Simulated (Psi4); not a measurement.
# [GeH5]− (SMILES [H][Ge-]([H])([H])([H])[H]): wB97X-V/def2-TZVPP

What is the vertical ionisation energy of [GeH5]− at wB97X-V/def2-TZVPP? 

Program for the calculation: Psi4 1.11.

2 further runs of the same task are left out: 1 that didn't finish, 1 set aside as unsound or not needed.

### 1 Starting point

The species is [GeH5]− (6 atoms), meant as a singlet with charge -1. As SMILES, `[H][Ge-]([H])([H])([H])[H]`. Geometry: a GFN2-xTB relaxation, a rough one for these elements and not checked as a minimum.

Bond lengths: Ge1–H2 1.762 Å, Ge1–H3 1.782 Å, Ge1–H4 1.515 Å, Ge1–H5 1.514 Å, Ge1–H6 1.514 Å. Angles: H2–Ge1–H3 179.8°, H2–Ge1–H4 90.4°, H2–Ge1–H5 90.0°, H2–Ge1–H6 90.3°, H3–Ge1–H4 89.6°, H3–Ge1–H5 89.8°, H3–Ge1–H6 89.8°, H4–Ge1–H5 120.0°, H4–Ge1–H6 120.0°, H5–Ge1–H6 120.0°.

### 2 A single-point energy at wB97X-V/def2-TZVPP

File geh5.xyz:

```xyz
6
GeH5
Ge     0.000170    -0.001050     0.006590
H     -0.023480    -0.005740     1.768690
H      0.022000     0.009450    -1.774870
H      1.514900     0.010990     0.015670
H     -0.767040     1.304120     0.000050
H     -0.746540    -1.317780    -0.016130
```

File run_ase.py:

```python
import numpy as np
from ase.calculators.psi4 import Psi4
from ase.io import read

a = read('geh5.xyz')
calc = Psi4(atoms=a, method='wb97x-v', basis='def2-TZVPP', memory='1600MB', num_threads=1, charge=-1, multiplicity=1, label='geh5', reference='rks')
calc.psi4.set_options({'puream': True, 'e_convergence': 1e-09, 'd_convergence': 1e-08, 'scf_type': 'pk', 'dft_radial_points': 99, 'dft_spherical_points': 590})
a.calc = calc

print(f'energy: {a.get_potential_energy():.6f} eV')
```

Launch:

```sh
$ python run_ase.py
```

geh5.dat, shortened:

```text
[...]
  Running in c1 symmetry.
[...]
  Nuclear repulsion =   54.779714481381419
[...]
  Multiplicity = 1
[...]
  Nalpha       = 19
  Nbeta        = 19
[...]
    Number of basis functions: 118
[...]
   @RKS iter   1: -2077.96254490444971   -1.58403e+00   2.66836e-02 DIIS/ADIIS
[...]
   @RKS iter  11: -2079.74150656266283   -5.91172e-12   1.38677e-09 DIIS
[...]
    Orbital Energies [Eh]
    ---------------------
    Doubly Occupied:
       1A   -398.341942     2A    -49.587733     3A    -44.099594
       4A    -44.099590     5A    -44.099219     6A     -6.095018
       7A     -4.267784     8A     -4.267776     9A     -4.266066
      10A     -1.096032    11A     -1.096024    12A     -1.094961
      13A     -1.091938    14A     -1.091932    15A     -0.467276
      16A     -0.245749    17A     -0.245611    18A     -0.205081
      19A     -0.064926
[...]
  @RKS Final Energy: -2079.74150656266283
   => Energetics <=
    Nuclear Repulsion Energy =             54.7797144813814185
    One-Electron Energy =               -3014.8589980231354275
    Two-Electron Energy =                 942.8904695210670752
    DFT Exchange-Correlation Energy =     -62.7094024911309376
    Empirical Dispersion Energy =           0.0000000000000000
    VV10 Nonlocal Energy =                  0.1567099491549326
    Total Energy =                      -2079.7415065626628348
[...]
 Multipole Moments:
 ------------------------------------------------------------------------------------
     Multipole            Electronic (a.u.)      Nuclear  (a.u.)        Total (a.u.)
 ------------------------------------------------------------------------------------
 L = 1.  Multiply by 2.5417464519 to convert [e a0] to [Debye]
 Dipole X            :          0.0010700           -0.0010073            0.0000628
 Dipole Y            :         -0.0111698            0.0062730           -0.0048969
 Dipole Z            :          0.0975409           -0.0394329            0.0581080
 Magnitude           :                                                    0.0583140
[...]
```

The script printed:

```text
energy: -56592.648966 eV
```

Run time: 2.2 min. Hardware: 1 thread of Intel Xeon Platinum 8259CL at 2.50GHz (Skylake/Cascade Lake), shared host; peak memory 0.97 GiB.

### 3 Doublet neutral GeH5 at the same level

File calc.dat:

```
memory 1600 mb

molecule {
  0 2
  Ge     0.000170    -0.001050     0.006590
  H     -0.023480    -0.005740     1.768690
  H      0.022000     0.009450    -1.774870
  H      1.514900     0.010990     0.015670
  H     -0.767040     1.304120     0.000050
  H     -0.746540    -1.317780    -0.016130
  symmetry c1
}

set globals {
  reference uks
  puream true
  e_convergence 1e-09
  d_convergence 1e-08
  scf_type pk
  dft_radial_points 99
  dft_spherical_points 590
  maxiter 200
}

result, w = energy("wb97x-v/def2-TZVPP", return_wfn=True)
print_variables()
```

Launch:

```sh
$ psi4 calc.dat calc.out -n 1
```

calc.out, shortened:

```text
[...]
  Running in c1 symmetry.
[...]
  Nuclear repulsion =   54.779714481381419
[...]
  Multiplicity = 2
[...]
  Nalpha       = 19
  Nbeta        = 18
[...]
    Number of basis functions: 118
[...]
   @UKS iter   1: -2078.01398224180184   -1.63547e+00   2.63743e-02 ADIIS/DIIS
[...]
   @UKS iter  13: -2079.67311231966414   -1.04592e-11   3.32058e-09 DIIS
[...]
   @S^2 Observed:                7.745085284E-01
[...]
    Orbital Energies [Eh]
    ---------------------
    Alpha Occupied:
       1A   -398.572953     2A    -49.821827     3A    -44.333979
       4A    -44.332766     5A    -44.332763     6A     -6.327325
       7A     -4.500528     8A     -4.498863     9A     -4.498857
      10A     -1.330127    11A     -1.326617    12A     -1.326607
      13A     -1.324644    14A     -1.324641    15A     -0.707066
      16A     -0.487462    17A     -0.473497    18A     -0.473406
      19A     -0.348271
    Alpha Virtual:
      20A      0.091911    21A      0.133756    22A      0.133798
      23A      0.172895    24A      0.239232    25A      0.239234
[...]
  @UKS Final Energy: -2079.67311231966414
   => Energetics <=
    Nuclear Repulsion Energy =             54.7797144813814185
    One-Electron Energy =               -3006.2353720046889975
    Two-Electron Energy =                 934.2077703374786779
    DFT Exchange-Correlation Energy =     -62.5788105840008697
    Empirical Dispersion Energy =           0.0000000000000000
    VV10 Nonlocal Energy =                  0.1535854501656921
    Total Energy =                      -2079.6731123196641420
[...]
 Multipole Moments:
 ------------------------------------------------------------------------------------
     Multipole            Electronic (a.u.)      Nuclear  (a.u.)        Total (a.u.)
 ------------------------------------------------------------------------------------
 L = 1.  Multiply by 2.5417464519 to convert [e a0] to [Debye]
 Dipole X            :          0.0011323           -0.0010073            0.0001251
 Dipole Y            :         -0.0067095            0.0062730           -0.0004365
 Dipole Z            :          0.0226870           -0.0394329           -0.0167459
 Magnitude           :                                                    0.0167521
[...]
```

Wall time 2.9 min (1 thread of Intel Xeon Platinum 8259CL at 2.50GHz (Skylake/Cascade Lake), shared host); peak memory 0.93 GiB.

### 4 Outcome

At wB97X-V/def2-TZVPP:

| quantity | value |
| --- | --- |
| singlet [GeH5]−: total energy | -2079.74151 Eh |
| singlet [GeH5]−: HOMO energy | -1.77 eV |
| singlet [GeH5]−: LUMO energy | 7.70 eV |
| singlet [GeH5]−: HOMO–LUMO gap (to an unbound level, set by the basis) | 9.47 eV |
| doublet neutral GeH5: total energy | -2079.67311 Eh |
| doublet neutral GeH5: dipole moment | 0.04 D |
| doublet neutral GeH5: HOMO energy (highest over α and β) | -9.48 eV |
| doublet neutral GeH5: LUMO energy (lowest over α and β) | -1.94 eV |
| doublet neutral GeH5: ⟨S²⟩ | 0.775 |
| vertical detachment energy (to the doublet neutral) | 1.861 eV |

In words: Removing an electron at fixed nuclei costs 1.86 eV (43 kcal/mol). −ε(HOMO) before ionisation, 1.77 eV, is 0.09 eV below this ionisation energy.
